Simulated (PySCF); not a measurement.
**triplet B2O2 at 6 levels**

Wanted: a comparison of 6 runs (UHF/3-21G, U-r2SCAN/aug-cc-pVDZ, U-revPBE/aug-cc-pVDZ, UB2PLYP/aug-cc-pVDZ, UBHLYP/aug-cc-pVDZ, UPBE0/aug-cc-pVDZ) of triplet B2O2. 

The results are computed with PySCF 2.14.0.

4 further runs of the same task are left out: 4 set aside as unsound or not needed. Runs told in other sessions of the task aren't counted.

## Step 1: The structure to begin with

The species is B2O2 (4 atoms), meant as a triplet with charge 0. As SMILES of the parent species, `O=BB=O`. Geometry: relaxed at GFN2-xTB. That shape belongs to the parent species and isn't relaxed for this state.

Bond lengths: O1–B2 1.188 Å, B2–B3 1.619 Å, B3–O4 1.188 Å. Angles: O1–B2–B3 179.4°, B2–B3–O4 179.6°.

## Step 2: A single-point energy at UHF/3-21G (run 1)

Contents of calc.py:

```python
from pyscf import gto

system = gto.M(
    atom='''
O   -0.733460   0.451810   1.802120
B   -0.300580   0.189000   0.727450
B    0.295060  -0.182970  -0.731290
O    0.738970  -0.457840  -1.798280
''',
    verbose=3,
    basis='3-21g',
    max_memory=1860,
    spin=2,
)

myscf = system.UHF()
myscf.conv_tol = 1e-10
myscf.kernel()
if not myscf.converged:
    myscf = myscf.newton().run(myscf.mo_coeff, myscf.mo_occ)

e_tot = myscf.e_tot
print('E = %.10f Eh' % e_tot)
```

Launch:

```
$ OMP_NUM_THREADS=1 python calc.py
```

What it wrote:

```text
WARN: HOMO -0.00556680751662844 >= LUMO -0.516617306905308

WARN: HOMO -0.273478761907825 >= LUMO -0.291106882717204

WARN: HOMO -0.258814752327954 >= LUMO -0.258677106978172

SCF not converged.
SCF energy = -197.73623540655 after 50 cycles  <S^2> = 2.0461247  2S+1 = 3.0305938
converged SCF energy = -197.736235404766  <S^2> = 2.0461261  2S+1 = 3.0305948
E = -197.7362354048 Eh
```

Wall time 0.8 s (1 thread of AMD EPYC 9R45 (Zen 5), shared host); peak memory 0.12 GiB.

## Step 3: A single-point energy at U-r2SCAN/aug-cc-pVDZ (run 2)

Contents of run.py:

```python
from pyscf import gto, dft

molecule = gto.M(
    atom='O -0.733460 0.451810 1.802120; B -0.300580 0.189000 0.727450; B 0.295060 -0.182970 -0.731290; O 0.738970 -0.457840 -1.798280',
    spin=2,
    verbose=3,
    basis='aug-cc-pvdz',
    max_memory=1860,
)

ks = dft.UKS(molecule, xc='r2scan')
ks.conv_tol = 1e-10
ks.grids.level = 5
ks.kernel()
if not ks.converged:
    ks = ks.newton().run(ks.mo_coeff, ks.mo_occ)

e_tot = ks.e_tot
print('E = %.10f Eh' % e_tot)
```

Launch:

```
$ OMP_NUM_THREADS=1 python run.py
```

What it wrote:

```text
WARN: HOMO -0.144872943370935 >= LUMO -0.474912676026379

WARN: HOMO -0.117851634111303 >= LUMO -0.246884224628933

WARN: HOMO -0.13194477428212 >= LUMO -0.334264325200995

WARN: HOMO -0.150041092543893 >= LUMO -0.321889765565428

WARN: HOMO -0.156799645515817 >= LUMO -0.341563714422795

WARN: HOMO -0.152463720665075 >= LUMO -0.337710104150587

WARN: HOMO -0.153027416860551 >= LUMO -0.338370559400788

WARN: HOMO -0.153349953599256 >= LUMO -0.338712007868449

WARN: HOMO -0.15339676829023 >= LUMO -0.33861306790532

WARN: HOMO -0.153296359100251 >= LUMO -0.338499162701198

WARN: HOMO -0.153396925014953 >= LUMO -0.338524822961918

WARN: HOMO -0.153356890049241 >= LUMO -0.338475111110417

WARN: HOMO -0.15337298117446 >= LUMO -0.338497558790957

WARN: HOMO -0.153372967035192 >= LUMO -0.338505157441223

WARN: HOMO -0.153371717146039 >= LUMO -0.338504503124196

WARN: HOMO -0.153372023877733 >= LUMO -0.338505065469058

WARN: HOMO -0.153372260476465 >= LUMO -0.338505027002279

WARN: HOMO -0.153372061806484 >= LUMO -0.338504867942435

WARN: HOMO -0.153372107314648 >= LUMO -0.338504892334977

WARN: HOMO -0.153372054963849 >= LUMO -0.338504858340133

WARN: HOMO -0.15337206976987 >= LUMO -0.338504870034626

WARN: HOMO -0.153372149970463 >= LUMO -0.338504983622242

converged SCF energy = -199.937860775921  <S^2> = 2.0070897  2S+1 = 3.0047228
E = -199.9378607759 Eh
```

Run time: 30 s. Hardware: 1 thread of AMD EPYC 9R45 (Zen 5), shared host; peak memory 0.51 GiB.

## Step 4: The energy at U-revPBE/aug-cc-pVDZ (run 3)

Contents of run.py:

```python
from pyscf import gto, dft

mol = gto.M(
    atom='O -0.733460 0.451810 1.802120; B -0.300580 0.189000 0.727450; B 0.295060 -0.182970 -0.731290; O 0.738970 -0.457840 -1.798280',
    max_memory=1860,
    spin=2,
    verbose=3,
    basis='aug-cc-pvdz',
)

mf = dft.UKS(mol, xc='revpbe')
mf.conv_tol = 1e-10
mf.grids.level = 5
mf.kernel()
if not mf.converged:
    mf = mf.newton().run(mf.mo_coeff, mf.mo_occ)

e_tot = mf.e_tot
print(f'total energy: {e_tot:.8f} hartree')
```

Launch:

```
$ OMP_NUM_THREADS=1 python run.py
```

What it wrote:

```text
WARN: HOMO -0.146652544184163 >= LUMO -0.455746372269709

WARN: HOMO -0.101787559080345 >= LUMO -0.236732980190733

WARN: HOMO -0.120708155824966 >= LUMO -0.333844186109691

WARN: HOMO -0.140475764203222 >= LUMO -0.318472144746294

WARN: HOMO -0.147350060261277 >= LUMO -0.344950865749198

WARN: HOMO -0.144052364543362 >= LUMO -0.342677699400477

WARN: HOMO -0.142154412402739 >= LUMO -0.341318516969012

WARN: HOMO -0.142421170323935 >= LUMO -0.34189042315709

WARN: HOMO -0.142457117875062 >= LUMO -0.341871063506191

WARN: HOMO -0.142410595860947 >= LUMO -0.341845250726188

WARN: HOMO -0.142416958804476 >= LUMO -0.341864585874605

WARN: HOMO -0.142414374662089 >= LUMO -0.341859076990263

WARN: HOMO -0.142416398309493 >= LUMO -0.341862100238373

WARN: HOMO -0.14241653501961 >= LUMO -0.341862977511825

WARN: HOMO -0.142416553041681 >= LUMO -0.341862908498459

WARN: HOMO -0.142416699063756 >= LUMO -0.341862975804975

WARN: HOMO -0.142416612341936 >= LUMO -0.341862917281804

converged SCF energy = -199.991014605088  <S^2> = 2.0032207  2S+1 = 3.0021464
total energy: -199.99101461 hartree
```

It took 12 s on 1 thread of AMD EPYC 9R45 (Zen 5), shared host; peak memory 0.47 GiB.

Runs 4 to 5 aren't shown in full; the table further down has their settings and results.

## Step 5: The energy at UPBE0/aug-cc-pVDZ (run 6)

Contents of run.py:

```python
from pyscf import gto, dft

mol = gto.Mole()
mol.atom = 'O -0.733460 0.451810 1.802120; B -0.300580 0.189000 0.727450; B 0.295060 -0.182970 -0.731290; O 0.738970 -0.457840 -1.798280'
mol.verbose = 3
mol.max_memory = 1860
mol.spin = 2
mol.basis = 'aug-cc-pvdz'
mol.charge = 0
mol.build()

calc0 = dft.UKS(mol)
calc0.xc = 'pbe0'
calc0.conv_tol = 1e-10
calc0.grids.level = 5
calc0.kernel()
if not calc0.converged:
    calc0 = calc0.newton().run(calc0.mo_coeff, calc0.mo_occ)

e_final = calc0.e_tot
print('E(%s) = %.9f' % ('PBE0', e_final))
```

Launch:

```
$ OMP_NUM_THREADS=1 python run.py
```

What it wrote:

```text
WARN: HOMO -0.124935509475527 >= LUMO -0.490225489928164

WARN: HOMO -0.171210063263399 >= LUMO -0.242053751633011

WARN: HOMO -0.174651629774213 >= LUMO -0.316012386260412

WARN: HOMO -0.18600476441653 >= LUMO -0.318053034947023

WARN: HOMO -0.18564440326358 >= LUMO -0.317735897548089

WARN: HOMO -0.182568678868944 >= LUMO -0.314631095353209

WARN: HOMO -0.183162945613653 >= LUMO -0.314479726904311

WARN: HOMO -0.183291334939209 >= LUMO -0.314184585360668

WARN: HOMO -0.183364339299439 >= LUMO -0.314077580713084

WARN: HOMO -0.183308528779548 >= LUMO -0.314212944484547

WARN: HOMO -0.183302376719102 >= LUMO -0.314205860597294

WARN: HOMO -0.183306086236966 >= LUMO -0.314204465569973

WARN: HOMO -0.183307792553118 >= LUMO -0.314205793974053

WARN: HOMO -0.183308221099545 >= LUMO -0.314204760020505

WARN: HOMO -0.183308046415751 >= LUMO -0.314204225656141

WARN: HOMO -0.183307669568638 >= LUMO -0.314204602909823

converged SCF energy = -199.803150076668  <S^2> = 2.0061436  2S+1 = 3.0040929
E(PBE0) = -199.803150077
```

It took 12 s on 1 thread of AMD EPYC 9R45 (Zen 5), shared host; peak memory 0.47 GiB.

## Step 6: Overview of the runs

```tsv
run	level	integration grid	frozen core orbitals	energy (Eh)	dipole moment (D)	HOMO energy (eV)	⟨S²⟩	wall time
1	UHF/3-21G	–	–	-197.736235	0.02	-6.92	2.046	0.8 s
2	U-r2SCAN/aug-cc-pVDZ	5	–	-199.937861	0.02	-4.17	2.007	30 s
3	U-revPBE/aug-cc-pVDZ	5	–	-199.991015	0.02	-3.88	2.003	12 s
4	UB2PLYP/aug-cc-pVDZ	5	4	-199.860279	0.02	-5.81	2.013	19 s
5	UBHLYP/aug-cc-pVDZ	5	–	-199.932702	0.02	-5.84	2.012	17 s
6	UPBE0/aug-cc-pVDZ	5	–	-199.803150	0.02	-4.99	2.006	12 s
```

## Step 7: Results

| quantity | value |
| --- | --- |
| run 6: total energy | -199.80315 Eh |
| run 6: dipole moment | 0.02 D |
| run 6: HOMO energy (highest over α and β) | -4.99 eV |
| run 6: ⟨S²⟩ | 2.006 |

In words: Totals of different functionals can't be ranked against each other. All runs together took 90 s, the longest 30 s.
